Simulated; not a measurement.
# Cu2Sn: from a guess to a relaxed structure, part 3 of 3

Aim: relax a trial structure of Cu2Sn and see where it ends.

DFT PBE, scalar-relativistic, plane waves, PAW. The steps go on from the part before.

## (4) Full relaxation

The end of the coarse run is made exact in the group found at a tolerance of 0.06 Å and reduced to its primitive cell.

File input.yaml:

```yaml
crystal:
  lattice:
    - [3.7581573401, 0.0, 0.0]
    - [-1.8790786701, 3.254659728, 0.0]
    - [0.0, 0.0, 9.5984371128]
  atoms:
    - { symbol: Cu, position: [0.3333333333, 0.6666666667, 0.4320719137] }
    - { symbol: Cu, position: [0.6666666667, 0.3333333333, 0.3109811135] }
    - { symbol: Cu, position: [0.3333333333, 0.6666666667, 0.6890188865] }
    - { symbol: Cu, position: [0.6666666667, 0.3333333333, 0.5679280863] }
    - { symbol: Sn, position: [0.0, 0.0, 0.8435049204] }
    - { symbol: Sn, position: [0.0, 0.0, 0.1564950796] }
basis:
  ecutwfc: 420
kpoints:
  mp_grid: { grid: [12, 12, 4] }
hamiltonian:
  xc: pbe
scf:
  occupations: { method: gaussian, width: 0.1 }
output:
  forces: true
  stress: true
  eigenvalues: true
  write_density: true
  write_potential: true
  elf: true
  volumetric_format: npy
relax:
  adjacent_minimum: "off"
  f_tol: 0.01
  max_steps: 80
  cell: { stress_tol: 0.05 }
```

The run is started by

```sh
$ dft run input.yaml --threads 1 --pin off --max-ram 2560MiB --backend cpu --events-out ev --progress --plain --runs-dir out
```

The log of the run:

```text
Warning: RAYON_NUM_THREADS=1 ignored (pool sized by the plan → 1); use --threads N
Engine: dft, x86_64-unknown-linux-gnu
Pseudopotentials: kind: paw
Pseudopotential: Cu, paw, valence charge 19, recommended cutoff 420 eV (normal), Cu.paw
Pseudopotential: Sn, paw, valence charge 14, recommended cutoff 420 eV (normal), Sn.paw
Functional definition: PBE
  parameter kappa = 0.804
  parameter beta = 0.06672455060314922
  exchange = pbe_x(kappa = kappa, mu = beta*pi^2/3)
  correlation = pbe_c(beta = beta)
Crystal: 6 atoms, lattice volume = 117.404 Å³
Basis set: ecut = 420 eV, 2313 PW (Γ), exchange–correlation on 54×54×144 points (8 copies of the dense FFT grid, shifted against one another)
Bands: 63, of which v1, the nominal top of the filled ones, is band 52 counted from 1 (51 counted from 0)
Symmetry: 12 space group operations
Space group: P-3m1 (ITA 164), of the structure as read, at distance tolerance 4.9e-5 Å
k-points: 69 of 576
Non-local potential: Cu, projectors of the file, l = 0: 3, l = 1: 2, l = 2: 3, l = 3: 1
Non-local potential: Sn, projectors of the file, l = 0: 2, l = 1: 2, l = 2: 2, l = 3: 2
PAW form: soft (Blöchl's): semilocal exchange-correlation on the pseudo side does not see the compensation charge
PAW one-centre angular grid: Cu, 590 points (default); XC on 64 Gauss nodes
PAW one-centre angular grid: Sn, 590 points (default); XC on 64 Gauss nodes
Initial density: superposition of atomic densities (neutral atoms: chi_scale 0, normalization atom), corrected by the library's trained network
Initial wavefunctions: pseudopotential atomic-orbital guess
Functional: x = pbe(κ = 0.804, μ = 0.2195149727645171), c = pbe(β = 0.06672455060314922)
SCF iter   1: F=—  HF=-38547.562747 eV  |F-HF|=—  |Δ(HF+E_count)|=         —  Δρ=2.63e-3  dr2=9.94e-3  ethr=1.77e-3  ⟨swp⟩=6.2  Hψ=16626  notcnv=0  defer=57
preconditioner: auto → LDOS  [metal: Δε(μ)=0.015 eV  Ē_g=12.823 eV  σ=0.100 eV  W_gap=0.09  n_scr=38 (ndim 8)  ℏωp=29.1 eV  f_vac=0.052  D(μ)=2.54/eV (n_scr^D=12)  β→1.0]
SCF iter   2: F=—  HF=-38547.562839 eV  |F-HF|=—  |Δ(HF+E_count)|=   9.21e-5  Δρ=1.90e-3  dr2=3.05e-3  ethr=9.56e-6  ⟨swp⟩=2.0  Hψ=6823  notcnv=0  defer=81
SCF iter   3: F=—  HF=-38547.562587 eV  |F-HF|=—  |Δ(HF+E_count)|=   2.52e-4  Δρ=1.35e-3  dr2=1.34e-3  ethr=2.93e-6  ⟨swp⟩=3.0  Hψ=7710  notcnv=0  defer=81
SCF iter   4: F=—  HF=-38547.562362 eV  |F-HF|=—  |Δ(HF+E_count)|=   2.25e-4  Δρ=2.33e-4  dr2=7.00e-5  ethr=1.29e-6  ⟨swp⟩=2.0  Hψ=5418  notcnv=0  defer=81
SCF iter   5: F=—  HF=-38547.562353 eV  |F-HF|=—  |Δ(HF+E_count)|=   8.72e-6  Δρ=1.34e-4  dr2=1.26e-5  ethr=6.73e-8  ⟨swp⟩=2.0  Hψ=5680  notcnv=0  defer=81
SCF iter   6: F=—  HF=-38547.562352 eV  |F-HF|=—  |Δ(HF+E_count)|=   1.41e-6  Δρ=6.89e-5  dr2=3.92e-6  ethr=1.21e-8  ⟨swp⟩=2.0  Hψ=6914  notcnv=0  defer=81
SCF iter   7: F=—  HF=-38547.562352 eV  |F-HF|=—  |Δ(HF+E_count)|=   6.87e-8  Δρ=3.76e-5  dr2=1.35e-6  ethr=3.77e-9  ⟨swp⟩=2.1  Hψ=6431  notcnv=0  defer=81
SCF iter   8: F=—  HF=-38547.562352 eV  |F-HF|=—  |Δ(HF+E_count)|=   1.83e-8  Δρ=1.14e-5  dr2=1.15e-7  ethr=1.30e-9  ⟨swp⟩=2.5  Hψ=5626  notcnv=0  defer=81
SCF iter   9: F=-38547.562352 eV  HF=-38547.562352 eV  |F-HF|=8.51e-10  |Δ(HF+E_count)|=   2.62e-9  Δρ=1.49e-6  dr2=2.40e-9  ethr=9.62e-11  ⟨swp⟩=13.4  Hψ=29600  notcnv=0
SCF 1 converged in 9 iterations: F = -38547.562352 eV  dr2 = 2.40e-9
relax step   1: F+E_penalty+E_count = -38547.56235156 eV  Δ(F+E_penalty+E_count) = +0.000e0 eV  max|allowed force component| = 1.084e-1 eV/Å  Δτ_max = 0.0000 Å  P = -0.077 GPa  Ω = 117.404 Å³  (9 SCF iters, dr2 threshold 1.00e-7 eV, accepted)
Crystal: 6 atoms, lattice volume = 117.181 Å³
Basis set: ecut = 420 eV, 2263 PW (Γ), exchange–correlation on 54×54×144 points (8 copies of the dense FFT grid, shifted against one another)
Initial density: handed on by an earlier stage of this run
Initial wavefunctions: those handed on with the density
iter 1 solved again at ethr=2.24e-6 eV; its pass at ethr=3.10e-3 eV (dr2=2.33e-3 eV) is discarded
SCF iter   1: F=—  HF=-38547.571679 eV  |F-HF|=—  |Δ(HF+E_count)|=         —  Δρ=1.82e-3  dr2=2.33e-3  ethr=2.24e-6  ⟨swp⟩=2.0  Hψ=20323  notcnv=0
preconditioner: auto → LDOS  [metal: Δε(μ)=0.002 eV  Ē_g=12.841 eV  σ=0.100 eV  W_gap=0.01  n_scr=38 (ndim 8)  ℏωp=29.1 eV  f_vac=0.055  D(μ)=2.76/eV (n_scr^D=24)  β→1.0]
SCF iter   2: F=—  HF=-38547.571967 eV  |F-HF|=—  |Δ(HF+E_count)|=   2.88e-4  Δρ=2.32e-3  dr2=3.61e-3  ethr=2.24e-6  ⟨swp⟩=2.0  Hψ=7933  notcnv=0
SCF iter   3: F=—  HF=-38547.571164 eV  |F-HF|=—  |Δ(HF+E_count)|=   8.04e-4  Δρ=6.97e-4  dr2=3.73e-4  ethr=2.24e-6  ⟨swp⟩=2.0  Hψ=7657  notcnv=0
SCF iter   4: F=—  HF=-38547.571069 eV  |F-HF|=—  |Δ(HF+E_count)|=   9.50e-5  Δρ=1.72e-4  dr2=2.28e-5  ethr=3.59e-7  ⟨swp⟩=2.0  Hψ=5754  notcnv=0
SCF iter   5: F=—  HF=-38547.571066 eV  |F-HF|=—  |Δ(HF+E_count)|=   2.57e-6  Δρ=6.19e-5  dr2=2.59e-6  ethr=2.19e-8  ⟨swp⟩=2.0  Hψ=5905  notcnv=0
SCF iter   6: F=-38547.571066 eV  HF=-38547.571066 eV  |F-HF|=1.43e-7  |Δ(HF+E_count)|=   1.35e-8  Δρ=1.67e-5  dr2=3.03e-7  ethr=5.77e-10  ⟨swp⟩=10.9  Hψ=37333  notcnv=0
SCF 2 converged in 6 iterations: F = -38547.571066 eV  dr2 = 3.03e-7
  Residual-converged pass: ⟨swp⟩=1.1  Hψ=4628  notcnv=0  max |occ|·‖R‖ = 7.1e-9 eV (tolerance 1.0e-8 eV)  dr2=3.03e-7  dr2_onsite=4.08e-8  max |Δocc| = 1.2e-11
relax step   2: F+E_penalty+E_count = -38547.57106624 eV  Δ(F+E_penalty+E_count) = -8.715e-3 eV  max|allowed force component| = 7.282e-2 eV/Å  Δτ_max = 0.0133 Å  P = +0.190 GPa  Ω = 117.181 Å³  energy of the carried Pulay correction = +9.582e-5 eV  (6 SCF iters, dr2 threshold 6.00e-7 eV, accepted)
Crystal: 6 atoms, lattice volume = 118.411 Å³
Basis set: ecut = 420 eV, 2287 PW (Γ), exchange–correlation on 54×54×144 points (8 copies of the dense FFT grid, shifted against one another)
iter 1 solved again at ethr=1.13e-5 eV; its pass at ethr=3.10e-3 eV (dr2=1.17e-2 eV) is discarded
SCF iter   1: F=—  HF=-38547.582027 eV  |F-HF|=—  |Δ(HF+E_count)|=         —  Δρ=4.43e-3  dr2=1.16e-2  ethr=1.13e-5  ⟨swp⟩=2.1  Hψ=23017  notcnv=0
preconditioner: auto → LDOS  [metal: Δε(μ)=0.021 eV  Ē_g=12.836 eV  σ=0.100 eV  W_gap=0.12  n_scr=36 (ndim 8)  ℏωp=29.0 eV  f_vac=0.064  D(μ)=2.70/eV (n_scr^D=24)  β→1.0]
SCF iter   2: F=—  HF=-38547.579250 eV  |F-HF|=—  |Δ(HF+E_count)|=   2.78e-3  Δρ=3.48e-3  dr2=9.09e-3  ethr=1.12e-5  ⟨swp⟩=2.0  Hψ=8085  notcnv=0
SCF iter   3: F=—  HF=-38547.578462 eV  |F-HF|=—  |Δ(HF+E_count)|=   7.88e-4  Δρ=2.92e-3  dr2=5.73e-3  ethr=8.74e-6  ⟨swp⟩=2.0  Hψ=7307  notcnv=0
SCF iter   4: F=—  HF=-38547.577217 eV  |F-HF|=—  |Δ(HF+E_count)|=   1.25e-3  Δρ=7.80e-4  dr2=4.39e-4  ethr=5.51e-6  ⟨swp⟩=2.0  Hψ=5722  notcnv=0
SCF iter   5: F=—  HF=-38547.577123 eV  |F-HF|=—  |Δ(HF+E_count)|=   9.39e-5  Δρ=1.93e-4  dr2=2.62e-5  ethr=4.22e-7  ⟨swp⟩=2.0  Hψ=5727  notcnv=0
SCF iter   6: F=—  HF=-38547.577095 eV  |F-HF|=—  |Δ(HF+E_count)|=   2.79e-5  Δρ=7.70e-5  dr2=4.41e-6  ethr=2.52e-8  ⟨swp⟩=2.0  Hψ=5896  notcnv=0
SCF iter   7: F=-38547.577094 eV  HF=-38547.577094 eV  |F-HF|=9.96e-8  |Δ(HF+E_count)|=   7.26e-7  Δρ=9.59e-6  dr2=1.85e-7  ethr=3.92e-10  ⟨swp⟩=8.1  Hψ=33025  notcnv=0
SCF 3 converged in 7 iterations: F = -38547.577094 eV  dr2 = 1.85e-7
relax step   3: F+E_penalty+E_count = -38547.57709379 eV  Δ(F+E_penalty+E_count) = -6.028e-3 eV  max|allowed force component| = 1.109e-1 eV/Å  Δτ_max = 0.0394 Å  P = -0.437 GPa  Ω = 118.411 Å³  energy of the carried Pulay correction = -4.321e-4 eV  (7 SCF iters, dr2 threshold 4.07e-7 eV, accepted)
[... 12 lines left out ...]
relax step   4: F+E_penalty+E_count = -38547.57815665 eV  Δ(F+E_penalty+E_count) = -1.063e-3 eV  max|allowed force component| = 1.466e-1 eV/Å  Δτ_max = 0.0564 Å  P = -0.142 GPa  Ω = 119.017 Å³  energy of the carried Pulay correction = -6.901e-4 eV  (7 SCF iters, dr2 threshold 6.00e-7 eV, accepted)
[... 11 lines left out ...]
relax step   5: F+E_penalty+E_count = -38547.58244363 eV  Δ(F+E_penalty+E_count) = -4.287e-3 eV  max|allowed force component| = 1.130e-2 eV/Å  Δτ_max = 0.0272 Å  P = +0.035 GPa  Ω = 118.186 Å³  energy of the carried Pulay correction = -3.360e-4 eV  (7 SCF iters, dr2 threshold 6.00e-7 eV, accepted)
[... 10 lines left out ...]
relax step   6: F+E_penalty+E_count = -38547.58246271 eV  Δ(F+E_penalty+E_count) = -1.909e-5 eV  max|allowed force component| = 2.756e-4 eV/Å  Δτ_max = 0.0019 Å  P = -0.001 GPa  Ω = 118.213 Å³  energy of the carried Pulay correction = -3.472e-4 eV  (6 SCF iters, dr2 threshold 7.97e-9 eV, accepted)
Basis set: ecut = 420 eV, 2287 PW (Γ), exchange–correlation on 54×54×128 points (8 copies of the dense FFT grid, shifted against one another)
Initial wavefunctions: pseudopotential atomic-orbital guess (no wavefunctions were taken with the density)
iter 1 solved again at ethr=1.39e-7 eV; its pass at ethr=3.10e-3 eV (dr2=1.45e-4 eV) is discarded
SCF iter   1: F=—  HF=-38547.580070 eV  |F-HF|=—  |Δ(HF+E_count)|=         —  Δρ=4.72e-4  dr2=6.59e-6  ethr=1.39e-7  ⟨swp⟩=3.2  Hψ=27413  notcnv=0
SCF iter   2: F=—  HF=-38547.582583 eV  |F-HF|=—  |Δ(HF+E_count)|=   2.51e-3  Δρ=6.44e-5  dr2=4.48e-6  ethr=6.33e-9  ⟨swp⟩=2.0  Hψ=6148  notcnv=0
SCF iter   3: F=—  HF=-38547.582583 eV  |F-HF|=—  |Δ(HF+E_count)|=   6.42e-7  Δρ=9.64e-5  dr2=5.91e-6  ethr=4.31e-9  ⟨swp⟩=2.0  Hψ=7793  notcnv=0
SCF iter   4: F=—  HF=-38547.582582 eV  |F-HF|=—  |Δ(HF+E_count)|=   1.47e-6  Δρ=7.97e-6  dr2=8.44e-8  ethr=4.31e-9  ⟨swp⟩=2.0  Hψ=5924  notcnv=0
SCF iter   5: F=—  HF=-38547.582582 eV  |F-HF|=—  |Δ(HF+E_count)|=   1.98e-7  Δρ=5.36e-6  dr2=2.98e-8  ethr=8.12e-11  ⟨swp⟩=2.3  Hψ=6826  notcnv=0
SCF iter   6: F=—  HF=-38547.582582 eV  |F-HF|=—  |Δ(HF+E_count)|=   8.92e-9  Δρ=1.13e-6  dr2=1.11e-9  ethr=2.86e-11  ⟨swp⟩=2.0  Hψ=5708  notcnv=0
SCF iter   7: F=—  HF=-38547.582582 eV  |F-HF|=—  |Δ(HF+E_count)|=   2.20e-9  Δρ=4.06e-7  dr2=1.82e-10  ethr=1.07e-12  ⟨swp⟩=2.1  Hψ=6589  notcnv=0
SCF iter   8: F=-38547.582582 eV  HF=-38547.582582 eV  |F-HF|=7.28e-12  |Δ(HF+E_count)|=  1.82e-10  Δρ=1.16e-7  dr2=1.99e-11  ethr=1.00e-12  ⟨swp⟩=6.2  Hψ=19840  notcnv=0
SCF 7 converged in 8 iterations: F = -38547.582582 eV  dr2 = 1.99e-11
relax step   7: F+E_penalty+E_count = -38547.58258193 eV  Δ(F+E_penalty+E_count) = -1.192e-4 eV  max|allowed force component| = 3.211e-4 eV/Å  Δτ_max = 0.0000 Å  P = -0.003 GPa  Ω = 118.213 Å³  stress off target by 8.40e-3 GPa  SCF on the basis re-selected at this cell (its energy is not comparable with the rows above)  (8 SCF iters)
basis re-selected at this cell: Δ(F+E_penalty+E_count) = -1.192e-4 eV, ΔP = -0.002 GPa vs the last step (what re-selecting the basis moved, of the pressure what is left beyond the Pulay correction that the steps carried, after the strain that the cell walked since its last selection, with what the two solves' SCF thresholds leave and, on support functions, any second-order correction that the steps lacked; it is no measure of the basis error at this ecutwfc). The dense FFT grid was sized anew with the basis: this SCF ran on 27×27×64 points, the steps before it on 27×27×72, so part of this shift can come from that change (see relax.cell in the input reference). This SCF's stress stands 8.40e-3 GPa from its target on what of the cell is left free (relax.cell.stress_tol is 5.00e-2 GPa) and its largest allowed force component is 3.21e-4 eV/Å (relax.f_tol is 1.00e-2 eV/Å): within both
SCF converged after 8 iterations
Free energy (F): -38547.582582 eV
Harris-Foulkes:  -38547.582582 eV  (|F-HF|=7.28e-12)
Internal energy: -38547.568849 eV  (E = F + TS)
E sigma→0 (E₀):  -38547.575715 eV
Entropy (-TS):   -0.013733 eV (-2.289 meV/atom)
Fermi energy:    10.995104 eV
--- Per-component energies (eV) ---
  E_band       = -2026.092764
  E_kinetic    = 1571.159049
  E_local      = -28018.096513  (includes V_loc(G=0)·N_el)
  E_nonlocal   = 1497.700710
  E_hartree    = 13049.046821
  E_xc         = -1120.127299
  E_vxc        = -649.976515  (∫ρ·V_xc dr)
  E_paw        = -14927.897973  (= ΣΔE_a)
  E_vpaw       = -2524.974233  (= ΣTr[D̂ρ^β])
  E_aug_tail   = 0.001178  (compensation charges beyond the density's cutoff)
  E_ewald      = -10599.354822
  E_smearing   = -0.013733  (= −TS)
  E_closure    = -0.000000  (closes the sum)
  Σ components = -38547.582582   (vs F -38547.582582, Δ=0.00e0)
--- Forces (eV/Å), atoms counted from 1 ---
  atom   1  Cu     0.00000000    -0.00000000    -0.00032105
  atom   2  Cu     0.00000000    -0.00000000    -0.00010782
  atom   3  Cu    -0.00000000     0.00000000     0.00010782
  atom   4  Cu    -0.00000000     0.00000000     0.00032105
  atom   5  Sn     0.00000000    -0.00000000     0.00004532
  atom   6  Sn    -0.00000000     0.00000000    -0.00004532
  max |Σ_I F_I| component: 2.78e-17 eV/Å
--- Stress (GPa, compression-positive) ---
       -0.008398       0.000000      -0.000000
        0.000000      -0.008398      -0.000000
       -0.000000      -0.000000       0.008065
  P = ⅓ Tr σ = -0.0029 GPa (-0.029 kbar)
--- Band table (eV; the first three rows and the last of 69) ---
  k-point 0: bands = ["-101.8667", "-101.8666", "-101.2421", "-101.2371", "-59.2452", "-59.2452", "-59.2449", "-59.2449", "-59.2272", "-59.2261", "-58.6480", "-58.6327", "-58.6156", "-58.6156", "-58.5959", "-58.5959", "-10.4380", "-10.3815", "-10.3815", "-10.3752", "-10.3752", "-10.3475", "-10.3475", "-10.2953", "-10.2953", "-10.2432", "1.2344", "2.3058", "4.6327", "7.2462", "7.2462", "7.2607", "7.3657", "7.3781", "7.3781", "7.4795", "7.4795", "7.6617", "7.6617", "7.7705", "8.6739", "8.6831", "8.6831", "8.6848", "8.6848", "9.1188", "9.1188", "9.3867", "9.3867", "10.1906", "10.6193", "14.4675", "14.4675", "15.4267", "15.4267", "16.9059", "16.9059", "17.3595", "17.5167", "18.4499", "18.4499", "18.7990", "19.2181"]
  k-point 1: bands = ["-101.8667", "-101.8666", "-101.2421", "-101.2371", "-59.2452", "-59.2452", "-59.2449", "-59.2449", "-59.2272", "-59.2261", "-58.6480", "-58.6327", "-58.6156", "-58.6156", "-58.5959", "-58.5959", "-10.4380", "-10.3815", "-10.3815", "-10.3752", "-10.3752", "-10.3475", "-10.3475", "-10.2953", "-10.2953", "-10.2432", "1.3025", "2.1289", "5.0217", "6.9467", "7.2495", "7.2495", "7.2709", "7.3766", "7.3766", "7.4758", "7.4758", "7.6628", "7.6628", "7.6966", "8.6830", "8.6830", "8.6875", "8.6875", "8.7763", "9.1169", "9.1169", "9.3869", "9.3869", "9.4474", "11.9930", "14.4538", "14.4538", "15.4727", "15.4727", "16.0013", "16.8429", "16.8429", "17.5844", "18.3938", "18.3938", "18.4277", "19.4185"]
  k-point 2: bands = ["-101.8667", "-101.8666", "-101.2421", "-101.2372", "-59.2452", "-59.2452", "-59.2449", "-59.2449", "-59.2272", "-59.2262", "-58.6480", "-58.6327", "-58.6157", "-58.6157", "-58.5959", "-58.5959", "-10.4379", "-10.3815", "-10.3815", "-10.3752", "-10.3752", "-10.3475", "-10.3475", "-10.2954", "-10.2954", "-10.2433", "1.4002", "1.9393", "5.7248", "6.1776", "7.2531", "7.2531", "7.2695", "7.3748", "7.3748", "7.4720", "7.4720", "7.6638", "7.6638", "7.6742", "8.6830", "8.6830", "8.6900", "8.6900", "8.9255", "9.1098", "9.1150", "9.1150", "9.3871", "9.3871", "13.8718", "13.9817", "14.4407", "14.4407", "15.5210", "15.5210", "16.7780", "16.7780", "17.6231", "18.2995", "18.3436", "18.3436", "19.4660"]
  k-point 68: bands = ["-101.8666", "-101.8666", "-101.2397", "-101.2397", "-59.2459", "-59.2455", "-59.2451", "-59.2451", "-59.2271", "-59.2271", "-58.6428", "-58.6428", "-58.6180", "-58.6031", "-58.6031", "-58.5929", "-10.4138", "-10.3869", "-10.3869", "-10.3554", "-10.3554", "-10.3347", "-10.3347", "-10.3036", "-10.3036", "-10.2137", "3.7882", "4.7959", "6.5907", "6.5907", "7.1872", "7.1872", "7.2285", "7.2285", "7.4535", "7.6253", "7.6868", "7.7844", "7.7844", "7.9834", "8.2877", "8.3857", "8.3857", "8.6424", "8.9155", "8.9155", "8.9172", "9.0249", "9.0249", "9.3244", "9.4833", "9.4833", "10.9658", "11.5340", "11.5340", "12.0264", "13.4653", "13.4653", "17.3232", "19.0863", "19.1030", "19.1030", "20.5525"]
--- Relaxed structure (6 steps of the walk, 6 accepted, 1 SCFs on fresh bases) ---
  F+E_penalty+E_count = -38547.58258193 eV   max|allowed force component| = 3.211e-4 eV/Å   (the final SCF, on the basis selected at the relaxed cell)
  cell:  # Å, volume = 118.2125 Å³
    - [3.8393247447685903, 2.949092375486639e-11, -1.950091110817024e-32]
    - [-1.919662372409835, 3.3249527623330595, -1.642271974951743e-18]
    - [3.71913833910498e-29, -4.843284887267392e-18, 9.260260034970951]
  atoms:
    - { symbol: Cu, position: [0.3333333333333333, 0.6666666666666666, 0.4255592623322905] }
    - { symbol: Cu, position: [0.6666666666666665, 0.3333333333333333, 0.30937587508662684] }
    - { symbol: Cu, position: [0.3333333333333333, 0.6666666666666666, 0.6906241249133733] }
    - { symbol: Cu, position: [0.6666666666666665, 0.3333333333333333, 0.5744407376677095] }
    - { symbol: Sn, position: [-3.092664307286699e-19, -6.185328614572822e-19, 0.837837585606225] }
    - { symbol: Sn, position: [3.092664307286663e-19, 6.185328614572819e-19, 0.16216241439377505] }
```

Run time: 1.7 min. Hardware: 1 thread of Intel Xeon 6975P-C (Granite Rapids), shared host; peak memory 0.71 GiB.

The steps of the relaxation:

| step | E - E(step 1) (eV/cell) | largest force component (eV/Å) | pressure (GPa) | volume (Å³) |
| --- | --- | --- | --- | --- |
| 1 | 0.0000 | 0.1084 | -0.08 | 117.40 |
| 2 | -0.0087 | 0.0728 | 0.19 | 117.18 |
| 3 | -0.0147 | 0.1109 | -0.44 | 118.41 |
| 4 | -0.0158 | 0.1466 | -0.14 | 119.02 |
| 5 | -0.0201 | 0.0113 | 0.03 | 118.19 |
| 6 | -0.0201 | 0.0003 | 0.00 | 118.21 |
| 7 | -0.0202 | 0.0003 | 0.00 | 118.21 |

Step 1 is the start. Step 7 repeats the geometry before it on a plane-wave basis chosen anew for that cell, so its energy need not be comparable with the rows above.

|  | before | after | change |
| --- | --- | --- | --- |
| a (Å) | 3.758 | 3.839 | +2.2 % |
| b (Å) | 3.758 | 3.839 | +2.2 % |
| c (Å) | 9.598 | 9.260 | -3.5 % |
| volume (Å³/atom) | 19.57 | 19.70 | +0.7 % |
| shortest distance (Å) | 2.461 | 2.455 | -0.3 % |
| space group (0.01 Å) | P-3m1 | P-3m1 | same |

The run keeps the 12 symmetry operations of the start, so it could not have lowered the symmetry.

Density in a lattice plane of the grid's cell (edges 3.84 and 9.26 Å, at 0.000 of the third edge), which holds Sn.

Values in e/Å³, 12 rows by 6 columns:
```
 1.81  0.59  0.12  0.05  0.12  0.60
16.04  2.88  0.23  0.11  0.23  2.88
 1.28  0.49  0.22  0.20  0.22  0.49
 0.10  0.12  0.20  0.30  0.20  0.12
 0.04  0.07  0.18  0.31  0.19  0.07
 0.03  0.06  0.16  0.25  0.16  0.06
 0.04  0.07  0.19  0.31  0.18  0.07
 0.10  0.12  0.20  0.30  0.20  0.12
 1.28  0.49  0.22  0.20  0.22  0.49
16.04  2.88  0.23  0.11  0.23  2.88
 1.81  0.60  0.12  0.05  0.12  0.59
 0.27  0.17  0.06  0.03  0.06  0.17
```
Columns run along the first of these edges and rows up along the second, over one cell in 6 and 12 even steps from the bottom left corner. Atoms in the plane (fractional): Sn at (1.00, 0.84), Sn at (0.00, 0.16).

ELF in the same plane.

Ten even steps from '0' (0.00) to '9' (0.61):
```
5665212566
2355424553
0045545540
0145545541
4456434654
4454333454
2233333332
1123333321
0123333321
0123333321
0123333321
1123333321
2233333332
4454333454
4456434654
0145545541
0045545540
2355424553
5665212566
9974101479
```
Columns run along the first of these edges and rows up along the second, over one cell in 10 and 20 even steps from the bottom left corner. Atoms in the plane (fractional): Sn at (1.00, 0.84), Sn at (0.00, 0.16).

Both are smooth fields of the valence electrons: close to the nuclei they are not physical.

Maxima of ELF outside the ion cores: 0.61 on the Sn–Sn line, 1.5 Å from Sn.

## (5) What came out

This closing draws on all 3 parts. Changes of volume or cell count from the first structure of part 1.

| quantity | value |
| --- | --- |
| symmetry at the end (tolerance 0.05 Å) | space group P-3m1 (No. 164) |
| conventional cell | a = 3.839 Å, b = 3.839 Å, c = 9.260 Å, α = 90.00°, β = 90.00°, γ = 120.00° |
| volume | 19.70 Å³/atom |
| energy over the elements, grey Sn | +0.26 eV/atom |
| gap on the mesh | none (metal) |

**Reading.** The space group P-3m1 (No. 164) is kept, and the volume per atom grows by 10.2 % from the first guess. With a positive formation energy it can't be a ground state. No finished test with a distortion of lower symmetry is shown, so the end may be a saddle point.
